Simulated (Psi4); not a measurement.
# AsH2 (SMILES [AsH2]) at UBLYP/cc-pVTZ

Aim: the vertical ionisation energy of AsH2 at UBLYP/cc-pVTZ, from 2 runs. 

Program for the calculation: Psi4 1.11.

### Step 1. The system as given

AsH2: 3 atoms, total charge 0, spin state doublet. As SMILES, `[AsH2]`. The shape is that of a PBE0-D4/def2-TZVP optimisation.

Bond lengths: As1–H2 1.526 Å, As1–H3 1.526 Å. Angles: H2–As1–H3 90.7°.

### Step 2. The energy at UBLYP/cc-pVTZ

input.json

```json
{
  "schema_name": "qcschema_input",
  "schema_version": 1,
  "molecule": {
    "schema_name": "qcschema_molecule",
    "schema_version": 2,
    "symbols": ["As", "H", "H"],
    "geometry": [-1.08339888, 0.61875302, -0.51927784, 1.28578855, 1.50371177, 0.86759216, -0.20237077, -2.12246479, -0.34831432],
    "molecular_charge": 0,
    "molecular_multiplicity": 2,
    "fix_symmetry": "c1"
  },
  "driver": "energy",
  "model": {
    "method": "blyp",
    "basis": "cc-pVTZ"
  },
  "keywords": {
    "reference": "uks",
    "puream": true,
    "e_convergence": 1e-09,
    "d_convergence": 1e-08,
    "scf_type": "pk",
    "dft_radial_points": 99,
    "dft_spherical_points": 590,
    "maxiter": 100
  }
}
```

Started as:

```console
$ psi4 --qcschema input.json -n 1 --memory 2200MB
```

stdout:

```text
[...]
  Running in c1 symmetry.
[...]
  Nuclear repulsion =   23.125517310737862
[...]
  Multiplicity = 2
[...]
  Nalpha       = 18
  Nbeta        = 17
[...]
    Number of basis functions: 71
[...]
   @UKS iter   1: -2236.09004670842160   -1.98593e+00   2.89477e-02 DIIS/ADIIS
[...]
   @UKS iter  10: -2237.12385470963545   -1.40972e-11   8.08797e-09 DIIS
[...]
   @S^2 Observed:                7.523090879E-01
[...]
    Orbital Energies [Eh]
    ---------------------
    Alpha Occupied:
       1A   -424.260283     2A    -53.233004     3A    -47.627107
       4A    -47.625480     5A    -47.624484     6A     -6.731652
       7A     -4.840263     8A     -4.836989     9A     -4.833700
      10A     -1.518545    11A     -1.517720    12A     -1.515209
      13A     -1.513821    14A     -1.512080    15A     -0.566972
      16A     -0.326591    17A     -0.269432    18A     -0.200943
    Alpha Virtual:
      19A     -0.011275    20A      0.004125    21A      0.148601
      22A      0.153315    23A      0.182989    24A      0.183809
      25A      0.219132    26A      0.220875    27A      0.226106
[...]
  @UKS Final Energy: -2237.12385470963545
   => Energetics <=
    Nuclear Repulsion Energy =             23.1255173107378624
    One-Electron Energy =               -3160.7647216595787540
    Two-Electron Energy =                 984.2855255502449836
    DFT Exchange-Correlation Energy =     -83.7701759110397006
    Empirical Dispersion Energy =           0.0000000000000000
    VV10 Nonlocal Energy =                  0.0000000000000000
    Total Energy =                      -2237.1238547096354523
[...]
 Multipole Moments:
 ------------------------------------------------------------------------------------
     Multipole            Electronic (a.u.)      Nuclear  (a.u.)        Total (a.u.)
 ------------------------------------------------------------------------------------
 L = 1.  Multiply by 2.5417464519 to convert [e a0] to [Debye]
 Dipole X            :         -1.8808901            1.9492763            0.0683861
 Dipole Y            :          0.9746579           -1.0100898           -0.0354318
 Dipole Z            :          0.0000000            0.0000000            0.0000000
 Magnitude           :                                                    0.0770200
[...]
```

The result, in JSON:

```text
{
 "driver": "energy",
 "model": {
  "method": "blyp",
  "basis": "cc-pVTZ"
 },
 "success": true,
 "return_result": -2237.1238547096355,
 "properties": {
  "calcinfo_nbasis": 71,
  "calcinfo_nmo": 71,
  "calcinfo_nalpha": 18,
  "calcinfo_nbeta": 17,
  "calcinfo_natom": 3,
  "nuclear_repulsion_energy": 23.125517310737862,
  "return_energy": -2237.1238547096355,
  "scf_one_electron_energy": -3160.7647216595788,
  "scf_two_electron_energy": 984.285525550245,
  "scf_xc_energy": -83.7701759110397,
  "scf_dipole_moment": [0.06838611889705248, -0.0354318102323542, 4.1388397731789127e-16],
  "scf_total_energy": -2237.1238547096355,
  "scf_iterations": 10
 }
}
```

It took 50 s on 1 thread of Intel Xeon at 2.50GHz (Skylake/Cascade Lake), shared host; peak memory 1.4 GiB.

### Step 3. The singlet cation: energy and gradient at BLYP/cc-pVTZ

job.in

```
memory 2.2 GB

molecule mol {
  1 1
  As
  H 1 r2
  H 1 r3 2 a3

  r2 = 1.526345
  r3 = 1.526354
  a3 = 90.69861
  symmetry c1
}

set basis cc-pVTZ
set reference rks
set puream true
set e_convergence 1e-09
set d_convergence 1e-08
set scf_type pk
set dft_radial_points 99
set dft_spherical_points 590

e_tot, wfn = gradient('blyp', return_wfn=True)
oeprop(wfn, 'WIBERG_LOWDIN_INDICES', 'QUADRUPOLE', 'MAYER_INDICES')
```

Started as:

```console
$ psi4 job.in job.out -n 1
```

job.out:

```text
[...]
  Running in c1 symmetry.
[...]
  Nuclear repulsion =   23.125516259395312
[...]
  Multiplicity = 1
[...]
  Nalpha       = 17
  Nbeta        = 17
[...]
    Number of basis functions: 71
[...]
   @RKS iter   1: -2236.00825275310672   -1.90413e+00   2.68691e-02 DIIS/ADIIS
[...]
   @RKS iter   8: -2236.78229424074652   -6.12999e-10   9.73791e-09 DIIS
[...]
    Orbital Energies [Eh]
    ---------------------
    Doubly Occupied:
       1A   -424.610824     2A    -53.580954     3A    -47.978117
       4A    -47.972089     5A    -47.971019     6A     -7.078230
       7A     -5.197307     8A     -5.178131     9A     -5.174638
      10A     -1.871126    11A     -1.866830    12A     -1.864193
      13A     -1.851315    14A     -1.849887    15A     -0.868745
      16A     -0.608733    17A     -0.553246
[...]
  @RKS Final Energy: -2236.78229424074652
   => Energetics <=
    Nuclear Repulsion Energy =             23.1255162593953116
    One-Electron Energy =               -3148.9655808151583187
    Two-Electron Energy =                 972.5599278234370786
    DFT Exchange-Correlation Energy =     -83.5021575084207512
    Empirical Dispersion Energy =           0.0000000000000000
    VV10 Nonlocal Energy =                  0.0000000000000000
    Total Energy =                      -2236.7822942407465234
[...]
  -Total Gradient:
     Atom            X                  Y                   Z
    ------   -----------------  -----------------  -----------------
       1       -0.007054332186    -0.006971994887     0.000000000000
       2        0.000180882953     0.006874812491    -0.000000000000
       3        0.006873347588     0.000097081630    -0.000000000000
[...]
 Multipole Moments:
 ------------------------------------------------------------------------------------
     Multipole            Electronic (a.u.)      Nuclear  (a.u.)        Total (a.u.)
 ------------------------------------------------------------------------------------
 L = 1.  Multiply by 2.5417464519 to convert [e a0] to [Debye]
 Dipole X            :          1.2933590           -1.5618510           -0.2684920
 Dipole Y            :          1.2776747           -1.5429132           -0.2652385
 Dipole Z            :          0.0000000            0.0000000            0.0000000
 Magnitude           :                                                    0.3774115
 L = 2.  Multiply by 1.3450342976 to convert [e a0^2] to [Debye ang]
 Quadrupole XX       :        -19.5080838            8.1505006          -11.3575832
 Quadrupole XY       :         -0.1088621           -0.2673700           -0.3762321
[...]
```

Run time: 2.2 min. Hardware: 1 thread of Intel Xeon at 2.50GHz (Skylake/Cascade Lake), shared host; peak memory 1.4 GiB.

### Step 4. What came out

At UBLYP/cc-pVTZ:

```
                                          quantity           value
                        doublet AsH2: total energy  -2237.12385 Eh
                       doublet AsH2: dipole moment          0.20 D
  doublet AsH2: HOMO energy (highest over α and β)        -5.47 eV
   doublet AsH2: LUMO energy (lowest over α and β)        -4.19 eV
                                doublet AsH2: ⟨S²⟩           0.752
                      singlet cation: total energy  -2236.78229 Eh
                       singlet cation: HOMO energy       -15.05 eV
                       singlet cation: LUMO energy       -13.14 eV
                     singlet cation: HOMO–LUMO gap         1.92 eV
          singlet cation: largest force on an atom      0.510 eV/Å
vertical ionisation energy (to the singlet cation)        9.294 eV
```

Removing an electron at fixed nuclei costs 9.29 eV (214 kcal/mol). Only the singlet of the ionised species was computed; a triplet could lie lower.
